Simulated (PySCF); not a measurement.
# C₃H₇NSSi: core binding energies at several levels of theory, part 3 of 4

PySCF 2.14.0. Atoms count from 0. Earlier steps stand in the parts before.

### Step 7. Core-electron binding energies: HF, X2C

What the job is given:

```
{"job": {"kind": "xps", "xc": "HF"}, "charge": 0, "multiplicity": 1}
C      1.599839     0.792057     0.263227
N      0.241030     0.540564    -0.129974
Si    -0.944410    -0.785541    -0.143969
C     -1.891659     0.670762    -0.882854
C     -0.606113     1.470268    -0.668952
S     -0.317651     3.047137    -1.000471
H      1.800351     1.866967     0.136839
H      2.306182     0.221858    -0.361920
H      1.761027     0.513297     1.316196
H     -1.317325    -1.282020     1.212527
H     -0.573279    -1.941734    -1.010367
H     -2.738003     1.079389    -0.312460
H     -2.175546     0.619099    -1.943617
```

Level: delta-SCF UKS HF, pcX-2 on the ionised atom, pcseg-1 elsewhere, spin-free X2C.

The program printed:

```text
ground state, core basis on atom 0 (C), 158 functions
  cycle   1  E = -859.97064897  |g| = 6.02e-01
  cycle   2  E = -860.05297735  |g| = 4.31e-01
  cycle   3  E = -860.10270935  |g| = 8.06e-02
  cycle   4  E = -860.10548560  |g| = 2.35e-02
  cycle   5  E = -860.10569210  |g| = 5.89e-03
  cycle   6  E = -860.10572421  |g| = 3.17e-03
  cycle   7  E = -860.10572992  |g| = 1.01e-03
  cycle   8  E = -860.10573102  |g| = 3.80e-04
  E(ground) = -860.10573102 Eh
hole in C 1s of atom 0
  cycle   1  E = -848.83365195  |g| = 1.49e+00
  cycle   2  E = -849.18718851  |g| = 7.56e-01
  cycle   3  E = -849.37733550  |g| = 1.11e-01
  cycle   4  E = -849.38267426  |g| = 2.53e-02
  cycle   5  E = -849.38326904  |g| = 1.66e-02
  cycle   6  E = -849.38368827  |g| = 9.69e-03
  cycle   7  E = -849.38391122  |g| = 3.84e-03
  cycle   8  E = -849.38393981  |g| = 1.58e-03
  cycle   9  E = -849.38394300  |g| = 5.95e-04
  cycle  10  E = -849.38394383  |g| = 3.73e-04
  E(ion) = -849.38394383 Eh   <S^2> = 0.7871   hole on atom = 1.000   binding energy = 291.755 eV
ground state, core basis on atom 1 (N), 158 functions
  cycle   1  E = -860.12368882  |g| = 3.51e-02
  cycle   2  E = -860.12382714  |g| = 9.07e-03
  cycle   3  E = -860.12384054  |g| = 5.68e-03
  cycle   4  E = -860.12384801  |g| = 5.25e-04
  cycle   5  E = -860.12384815  |g| = 2.22e-04
  E(ground) = -860.12384815 Eh
hole in N 1s of atom 1
  cycle   1  E = -844.51986394  |g| = 1.86e+00
  cycle   2  E = -844.82057710  |g| = 1.20e+00
  cycle   3  E = -845.23775504  |g| = 1.67e-01
  cycle   4  E = -845.24915288  |g| = 6.67e-02
  cycle   5  E = -845.25157701  |g| = 1.96e-02
  cycle   6  E = -845.25208284  |g| = 9.68e-03
  cycle   7  E = -845.25227316  |g| = 4.42e-03
  cycle   8  E = -845.25233489  |g| = 3.30e-03
  cycle   9  E = -845.25237775  |g| = 3.34e-03
  cycle  10  E = -845.25236219  |g| = 3.28e-03
  cycle  11  E = -845.25214532  |g| = 2.13e-03
  cycle  12  E = -845.25203080  |g| = 9.34e-04
  cycle  13  E = -845.25202617  |g| = 3.54e-04
  E(ion) = -845.25202617 Eh   <S^2> = 0.7864   hole on atom = 1.000   binding energy = 404.683 eV
ground state, core basis on atom 2 (Si), 169 functions
  cycle   1  E = -860.18037577  |g| = 7.61e-02
  cycle   2  E = -860.18065321  |g| = 1.65e-02
  cycle   3  E = -860.18068901  |g| = 9.69e-03
  cycle   4  E = -860.18070939  |g| = 1.04e-03
  cycle   5  E = -860.18070989  |g| = 3.94e-04
  E(ground) = -860.18070989 Eh
hole in Si 1s of atom 2
  cycle   1  E = -791.19783761  |g| = 4.32e+00
  cycle   2  E = -792.12029256  |g| = 1.03e+00
  cycle   3  E = -792.24449266  |g| = 1.26e-01
  cycle   4  E = -792.25122358  |g| = 3.99e-02
  cycle   5  E = -792.25216473  |g| = 1.13e-02
  cycle   6  E = -792.25228129  |g| = 5.68e-03
  cycle   7  E = -792.25232808  |g| = 2.25e-03
  cycle   8  E = -792.25234138  |g| = 1.30e-03
  cycle   9  E = -792.25234530  |g| = 6.76e-04
  cycle  10  E = -792.25234648  |g| = 3.16e-04
  E(ion) = -792.25234648 Eh   <S^2> = 0.7550   hole on atom = 1.000   binding energy = 1848.425 eV
hole in Si 2p of atom 2
  cycle   1  E = -855.91138621  |g| = 1.21e+00
  cycle   2  E = -856.18702713  |g| = 4.30e-01
  cycle   3  E = -856.23370653  |g| = 5.69e-02
  cycle   4  E = -856.23549854  |g| = 2.62e-02
  cycle   5  E = -856.23597108  |g| = 9.85e-03
  cycle   6  E = -856.23608586  |g| = 5.44e-03
  cycle   7  E = -856.23614914  |g| = 2.37e-03
  cycle   8  E = -856.23616363  |g| = 1.21e-03
  cycle   9  E = -856.23616726  |g| = 6.21e-04
  cycle  10  E = -856.23616818  |g| = 3.24e-04
  E(ion) = -856.23616818 Eh   <S^2> = 0.7604   hole on atom = 1.002   binding energy = 107.336 eV
  2p3/2 = 107.126 eV   2p1/2 = 107.720 eV
ground state, core basis on atom 3 (C), 158 functions
  cycle   1  E = -860.11072306  |g| = 3.00e-02
  cycle   2  E = -860.11085869  |g| = 6.80e-03
  cycle   3  E = -860.11086898  |g| = 4.04e-03
  cycle   4  E = -860.11087373  |g| = 6.97e-04
  cycle   5  E = -860.11087399  |g| = 2.36e-04
  E(ground) = -860.11087399 Eh
hole in C 1s of atom 3
  cycle   1  E = -848.86150727  |g| = 1.50e+00
  cycle   2  E = -849.18468927  |g| = 8.39e-01
  cycle   3  E = -849.42570148  |g| = 1.29e-01
  cycle   4  E = -849.43293577  |g| = 4.10e-02
  cycle   5  E = -849.43396031  |g| = 1.73e-02
  cycle   6  E = -849.43443690  |g| = 1.01e-02
  cycle   7  E = -849.43465798  |g| = 4.91e-03
  cycle   8  E = -849.43470724  |g| = 1.94e-03
  cycle   9  E = -849.43471489  |g| = 9.12e-04
  cycle  10  E = -849.43471726  |g| = 6.23e-04
  cycle  11  E = -849.43471940  |g| = 5.37e-04
  cycle  12  E = -849.43472161  |g| = 5.00e-04
  E(ion) = -849.43472161 Eh   <S^2> = 0.7884   hole on atom = 1.000   binding energy = 290.513 eV
ground state, core basis on atom 4 (C), 158 functions
  cycle   1  E = -860.11330781  |g| = 3.22e-02
  cycle   2  E = -860.11344046  |g| = 9.09e-03
  cycle   3  E = -860.11345642  |g| = 4.75e-03
  cycle   4  E = -860.11346203  |g| = 6.44e-04
  cycle   5  E = -860.11346220  |g| = 2.58e-04
  E(ground) = -860.11346220 Eh
hole in C 1s of atom 4
  cycle   1  E = -848.75911558  |g| = 1.50e+00
  cycle   2  E = -848.81560841  |g| = 1.20e+00
  cycle   3  E = -849.32013394  |g| = 2.15e-01
  cycle   4  E = -849.34186618  |g| = 6.98e-02
  cycle   5  E = -849.34509261  |g| = 3.17e-02
  cycle   6  E = -849.34709273  |g| = 2.69e-02
  cycle   7  E = -849.34914954  |g| = 2.84e-02
  cycle   8  E = -849.34638858  |g| = 2.44e-02
  cycle   9  E = -849.34433068  |g| = 1.53e-02
  cycle  10  E = -849.34505889  |g| = 9.83e-03
  cycle  11  E = -849.34536502  |g| = 6.84e-03
  cycle  12  E = -849.34557123  |g| = 4.49e-03
  cycle  13  E = -849.34568901  |g| = 1.89e-03
  cycle  14  E = -849.34570141  |g| = 7.34e-04
  cycle  15  E = -849.34570257  |g| = 2.41e-04
  E(ion) = -849.34570257 Eh   <S^2> = 0.8868   hole on atom = 1.000   binding energy = 293.006 eV
ground state, core basis on atom 5 (S), 169 functions
  cycle   1  E = -860.24215623  |g| = 1.01e-01
  cycle   2  E = -860.24240078  |g| = 1.31e-02
  cycle   3  E = -860.24241881  |g| = 6.58e-03
  cycle   4  E = -860.24242868  |g| = 1.58e-03
  cycle   5  E = -860.24242953  |g| = 4.20e-04
  E(ground) = -860.24242953 Eh
hole in S 1s of atom 5
  cycle   1  E = -768.05934722  |g| = 5.05e+00
  cycle   2  E = -769.09600791  |g| = 1.15e+00
  cycle   3  E = -769.24011990  |g| = 1.62e-01
  cycle   4  E = -769.24851658  |g| = 6.16e-02
  cycle   5  E = -769.25022614  |g| = 1.02e-02
  cycle   6  E = -769.25033651  |g| = 4.94e-03
  cycle   7  E = -769.25036969  |g| = 2.13e-03
  cycle   8  E = -769.25037755  |g| = 8.76e-04
  cycle   9  E = -769.25037877  |g| = 3.66e-04
  E(ion) = -769.25037877 Eh   <S^2> = 0.7536   hole on atom = 1.000   binding energy = 2476.020 eV
hole in S 2p of atom 5
  cycle   1  E = -853.66359032  |g| = 1.49e+00
  cycle   2  E = -854.02961839  |g| = 5.55e-01
  cycle   3  E = -854.09416983  |g| = 6.59e-02
  cycle   4  E = -854.09621163  |g| = 3.68e-02
  cycle   5  E = -854.09692301  |g| = 9.05e-03
  cycle   6  E = -854.09706072  |g| = 5.11e-03
  cycle   7  E = -854.09710297  |g| = 2.08e-03
  cycle   8  E = -854.09711084  |g| = 9.63e-04
  cycle   9  E = -854.09711266  |g| = 5.08e-04
  cycle  10  E = -854.09711344  |g| = 3.64e-04
  E(ion) = -854.09711344 Eh   <S^2> = 0.7599   hole on atom = 1.001   binding energy = 167.223 eV
  2p3/2 = 166.797 eV   2p1/2 = 167.981 eV
```

It took 54 s on 1 thread of Arm Neoverse V1, shared host; peak memory 0.7 GiB.

Binding energies by hole, beside the orbital energy of the ground state; the difference holds orbital relaxation and, for a density functional, its self-interaction error:

```csv
hole,stands for,environment,ΔSCF (eV; 2p as the shell's mean),−ε (eV),⟨S²⟩
C1s on C0,C0,methyl carbon bonded to N,291.75,306.7,0.787
N1s on N1,N1,thioamide-type nitrogen,404.68,424.6,0.786
Si1s on Si2,Si2,"silicon bonded to C, N, 2 H, in a 4-membered ring",1848.42,1877.1,0.755
Si2p on Si2,Si2,"silicon bonded to C, N, 2 H, in a 4-membered ring",107.32,116.2,0.760
C1s on C3,C3,sp3 CH2 bonded to Si,290.51,306.1,0.788
C1s on C4,C4,thiocarbonyl carbon,293.01 (doubtful),309.0,0.887
S1s on S5,S5,thione sulfur,2476.02,2508.4,0.754
S2p on S5,S5,thione sulfur,167.19,179.0,0.760
```

Doubtful: the ion did not converge, its hole moved, or its ⟨S²⟩ is well above 0.75.

With the spin-orbit splitting: Si2 2p3/2 107.13, 2p1/2 107.72 eV; S5 2p3/2 166.80, 2p1/2 167.98 eV. The table gives each 2p level as the mean over the whole 2p shell (two parts 2p3/2, one part 2p1/2), which differs a little from the single hole in the log.

### Step 8. X-ray photoelectron lines: SCAN, X2C

The job, as its differences from that of step 7:

```diff
@@ -1,2 +1,2 @@
-{"job": {"kind": "xps", "xc": "HF"}, "charge": 0, "multiplicity": 1}
+{"job": {"kind": "xps", "basis": "pcX-1"}, "charge": 0, "multiplicity": 1}
 C      1.599839     0.792057     0.263227
```

Method: delta-SCF UKS SCAN, pcX-1 on the ionised atom, pcseg-1 elsewhere, spin-free X2C.

The program printed:

```text
ground state, core basis on atom 0 (C), 137 functions
  cycle   1  E = -862.36451583  |g| = 4.69e-01
  cycle   2  E = -862.16868454  |g| = 8.59e-01
  cycle   3  E = -862.40501259  |g| = 3.03e-01
  cycle   4  E = -862.43190878  |g| = 7.90e-02
  cycle   5  E = -862.43341542  |g| = 3.00e-02
  cycle   6  E = -862.43362038  |g| = 1.10e-02
  cycle   7  E = -862.43365182  |g| = 4.09e-03
  cycle   8  E = -862.43365249  |g| = 8.75e-04
  cycle   9  E = -862.43365581  |g| = 2.22e-04
  E(ground) = -862.49011446 Eh
hole in C 1s of atom 0
  cycle   1  E = -851.15426618  |g| = 1.50e+00
  cycle   2  E = -848.88104625  |g| = 2.39e+00
  cycle   3  E = -851.05329135  |g| = 1.04e+00
  cycle   4  E = -851.59839748  |g| = 4.97e-01
  cycle   5  E = -851.69473477  |g| = 1.85e-01
  cycle   6  E = -851.70273149  |g| = 1.29e-01
  cycle   7  E = -851.71142717  |g| = 3.14e-02
  cycle   8  E = -851.71203586  |g| = 7.94e-03
  cycle   9  E = -851.71208715  |g| = 1.85e-03
  cycle  10  E = -851.71208905  |g| = 9.30e-04
  cycle  11  E = -851.71208896  |g| = 3.18e-04
  E(ion) = -851.76723921 Eh   <S^2> = 0.7685   hole on atom = 1.000   binding energy = 291.784 eV
ground state, core basis on atom 1 (N), 137 functions
  cycle   1  E = -862.43521985  |g| = 5.34e-02
  cycle   2  E = -862.43418369  |g| = 8.56e-02
  cycle   3  E = -862.43561058  |g| = 2.44e-02
  cycle   4  E = -862.43577001  |g| = 6.85e-03
  cycle   5  E = -862.43578816  |g| = 3.62e-03
  cycle   6  E = -862.43578819  |g| = 3.96e-04
  E(ground) = -862.49069434 Eh
hole in N 1s of atom 1
  cycle   1  E = -846.81130777  |g| = 1.88e+00
  cycle   2  E = -844.73352056  |g| = 2.74e+00
  cycle   3  E = -847.07921146  |g| = 8.51e-01
  cycle   4  E = -847.13748741  |g| = 8.25e-01
  cycle   5  E = -847.53898333  |g| = 1.06e-01
  cycle   6  E = -847.54258749  |g| = 4.89e-02
  cycle   7  E = -847.54380747  |g| = 1.43e-02
  cycle   8  E = -847.54391764  |g| = 2.78e-03
  cycle   9  E = -847.54392184  |g| = 1.30e-03
  cycle  10  E = -847.54392289  |g| = 5.41e-04
  cycle  11  E = -847.54392433  |g| = 2.77e-04
  E(ion) = -847.59793272 Eh   <S^2> = 0.7682   hole on atom = 1.000   binding energy = 405.253 eV
ground state, core basis on atom 2 (Si), 149 functions
  cycle   1  E = -862.53214698  |g| = 1.84e-01
  cycle   2  E = -862.53057848  |g| = 9.16e-02
  cycle   3  E = -862.52630640  |g| = 1.51e-01
  cycle   4  E = -862.53242823  |g| = 2.25e-02
  cycle   5  E = -862.53256362  |g| = 8.66e-03
  cycle   6  E = -862.53258261  |g| = 1.44e-03
  cycle   7  E = -862.53258402  |g| = 2.14e-04
  E(ground) = -862.54754104 Eh
hole in Si 1s of atom 2
  cycle   1  E = -793.56966826  |g| = 4.35e+00
  cycle   2  E = -791.55526478  |g| = 2.67e+00
  cycle   3  E = -787.70288812  |g| = 2.70e+00
  cycle   4  E = -794.39269079  |g| = 6.56e-01
  cycle   5  E = -794.39410426  |g| = 6.85e-01
  cycle   6  E = -794.61442105  |g| = 1.72e-01
  cycle   7  E = -794.63107941  |g| = 8.31e-02
  cycle   8  E = -794.63429363  |g| = 3.35e-02
  cycle   9  E = -794.63492545  |g| = 5.69e-03
  cycle  10  E = -794.63494017  |g| = 2.85e-03
  cycle  11  E = -794.63494646  |g| = 6.64e-04
  cycle  12  E = -794.63494563  |g| = 1.97e-04
  E(ion) = -794.65844936 Eh   <S^2> = 0.7526   hole on atom = 1.000   binding energy = 1847.356 eV
hole in Si 2p of atom 2
  cycle   1  E = -858.22592566  |g| = 1.23e+00
  cycle   2  E = -856.28588441  |g| = 1.81e+00
  cycle   3  E = -857.87916862  |g| = 9.49e-01
  cycle   4  E = -858.50474283  |g| = 2.99e-01
  cycle   5  E = -858.52396717  |g| = 2.60e-01
  cycle   6  E = -858.55659935  |g| = 2.60e-02
  cycle   7  E = -858.55691479  |g| = 1.26e-02
  cycle   8  E = -858.55699847  |g| = 4.47e-03
  cycle   9  E = -858.55700612  |g| = 2.21e-03
  cycle  10  E = -858.55700972  |g| = 9.48e-04
  cycle  11  E = -858.55700943  |g| = 2.35e-04
  E(ion) = -858.58314386 Eh   <S^2> = 0.7532   hole on atom = 1.002   binding energy = 107.877 eV
  2p3/2 = 107.627 eV   2p1/2 = 108.249 eV
ground state, core basis on atom 3 (C), 137 functions
  cycle   1  E = -862.43310020  |g| = 4.80e-02
  cycle   2  E = -862.43262378  |g| = 6.04e-02
  cycle   3  E = -862.43362322  |g| = 1.65e-02
  cycle   4  E = -862.43367927  |g| = 9.13e-03
  cycle   5  E = -862.43370135  |g| = 2.65e-03
  cycle   6  E = -862.43370426  |g| = 9.31e-04
  cycle   7  E = -862.43370424  |g| = 1.39e-04
  E(ground) = -862.49049913 Eh
hole in C 1s of atom 3
  cycle   1  E = -851.17638178  |g| = 1.51e+00
  cycle   2  E = -849.67854523  |g| = 2.23e+00
  cycle   3  E = -851.48007917  |g| = 6.67e-01
  cycle   4  E = -851.45460753  |g| = 7.08e-01
  cycle   5  E = -851.73719582  |g| = 1.98e-01
  cycle   6  E = -851.75067833  |g| = 1.16e-01
  cycle   7  E = -851.75727139  |g| = 9.97e-03
  cycle   8  E = -851.75731713  |g| = 5.81e-03
  cycle   9  E = -851.75734145  |g| = 2.11e-03
  cycle  10  E = -851.75734421  |g| = 8.69e-04
  cycle  11  E = -851.75734599  |g| = 4.06e-04
  E(ion) = -851.81326219 Eh   <S^2> = 0.7700   hole on atom = 1.000   binding energy = 290.542 eV
ground state, core basis on atom 4 (C), 137 functions
  cycle   1  E = -862.43352224  |g| = 4.67e-02
  cycle   2  E = -862.43280970  |g| = 6.95e-02
  cycle   3  E = -862.43393795  |g| = 1.45e-02
  cycle   4  E = -862.43397607  |g| = 9.19e-03
  cycle   5  E = -862.43399857  |g| = 2.79e-03
  cycle   6  E = -862.43399961  |g| = 6.36e-04
  cycle   7  E = -862.43400104  |g| = 7.45e-05
  E(ground) = -862.49007538 Eh
hole in C 1s of atom 4
  cycle   1  E = -851.09474336  |g| = 1.52e+00
  cycle   2  E = -849.16222001  |g| = 2.50e+00
  cycle   3  E = -851.34366434  |g| = 7.35e-01
  cycle   4  E = -851.13288690  |g| = 9.40e-01
  cycle   5  E = -851.68592772  |g| = 7.44e-02
  cycle   6  E = -851.68877427  |g| = 4.17e-02
  cycle   7  E = -851.68968140  |g| = 1.49e-02
  cycle   8  E = -851.68981702  |g| = 5.00e-03
  cycle   9  E = -851.68984171  |g| = 4.07e-03
  cycle  10  E = -851.68986489  |g| = 1.56e-03
  cycle  11  E = -851.68987091  |g| = 1.86e-03
  cycle  12  E = -851.68987514  |g| = 1.04e-03
  cycle  13  E = -851.68987707  |g| = 8.93e-04
  cycle  14  E = -851.68988046  |g| = 3.15e-04
  E(ion) = -851.74647203 Eh   <S^2> = 0.8004   hole on atom = 1.000   binding energy = 292.348 eV
ground state, core basis on atom 5 (S), 149 functions
  cycle   1  E = -862.57811163  |g| = 2.66e-01
  cycle   2  E = -862.57375363  |g| = 1.32e-01
  cycle   3  E = -862.55908186  |g| = 2.62e-01
  cycle   4  E = -862.57895959  |g| = 2.46e-02
  cycle   5  E = -862.57907183  |g| = 1.05e-02
  cycle   6  E = -862.57909798  |g| = 1.40e-03
  cycle   7  E = -862.57910113  |g| = 4.63e-04
  E(ground) = -862.62030177 Eh
hole in S 1s of atom 5
  cycle   1  E = -770.39247856  |g| = 5.08e+00
  cycle   2  E = -770.48251441  |g| = 2.24e+00
  cycle   3  E = -768.40477206  |g| = 2.04e+00
  cycle   4  E = -771.51831617  |g| = 3.98e-01
  cycle   5  E = -771.56439282  |g| = 3.20e-01
  cycle   6  E = -771.61349720  |g| = 1.02e-01
  cycle   7  E = -771.61821377  |g| = 4.60e-02
  cycle   8  E = -771.61918195  |g| = 1.29e-02
  cycle   9  E = -771.61925938  |g| = 3.16e-03
  cycle  10  E = -771.61926493  |g| = 8.91e-04
  cycle  11  E = -771.61926616  |g| = 4.67e-04
  E(ion) = -771.65349634 Eh   <S^2> = 0.7514   hole on atom = 1.000   binding energy = 2475.333 eV
hole in S 2p of atom 5
  cycle   1  E = -855.94942750  |g| = 1.52e+00
  cycle   2  E = -855.69759169  |g| = 1.36e+00
  cycle   3  E = -856.18487101  |g| = 6.30e-01
  cycle   4  E = -856.37866807  |g| = 2.16e-01
  cycle   5  E = -856.39702574  |g| = 7.98e-02
  cycle   6  E = -856.40052036  |g| = 2.15e-02
  cycle   7  E = -856.40071805  |g| = 8.40e-03
  cycle   8  E = -856.40075920  |g| = 2.07e-03
  cycle   9  E = -856.40076093  |g| = 1.43e-03
  cycle  10  E = -856.40076271  |g| = 5.28e-04
  cycle  11  E = -856.40076238  |g| = 1.69e-04
  E(ion) = -856.45031908 Eh   <S^2> = 0.7530   hole on atom = 1.001   binding energy = 167.894 eV
  2p3/2 = 167.657 eV   2p1/2 = 168.898 eV
```

Wall time 56 s (1 thread of Arm Neoverse V1, shared host); peak memory 0.53 GiB.

The holes in one table. −ε is the ground-state orbital energy:

```csv
hole,stands for,environment,ΔSCF (eV; 2p as the shell's mean),−ε (eV),⟨S²⟩
C1s on C0,C0,methyl carbon bonded to N,291.78,274.6,0.769
N1s on N1,N1,thioamide-type nitrogen,405.25,387.0,0.768
Si1s on Si2,Si2,"silicon bonded to C, N, 2 H, in a 4-membered ring",1847.36,1794.4,0.753
Si2p on Si2,Si2,"silicon bonded to C, N, 2 H, in a 4-membered ring",107.83,97.2,0.753
C1s on C3,C3,sp3 CH2 bonded to Si,290.54,274.0,0.770
C1s on C4,C4,thiocarbonyl carbon,292.35,276.2,0.800
S1s on S5,S5,thione sulfur,2475.33,2413.5,0.751
S2p on S5,S5,thione sulfur,168.07,156.7,0.753
```

With the spin-orbit splitting: Si2 2p3/2 107.63, 2p1/2 108.25 eV; S5 2p3/2 167.66, 2p1/2 168.90 eV. The table gives each 2p level as the mean over the whole 2p shell (two parts 2p3/2, one part 2p1/2), which differs a little from the single hole in the log.

(Continued in part 4 of 4.)
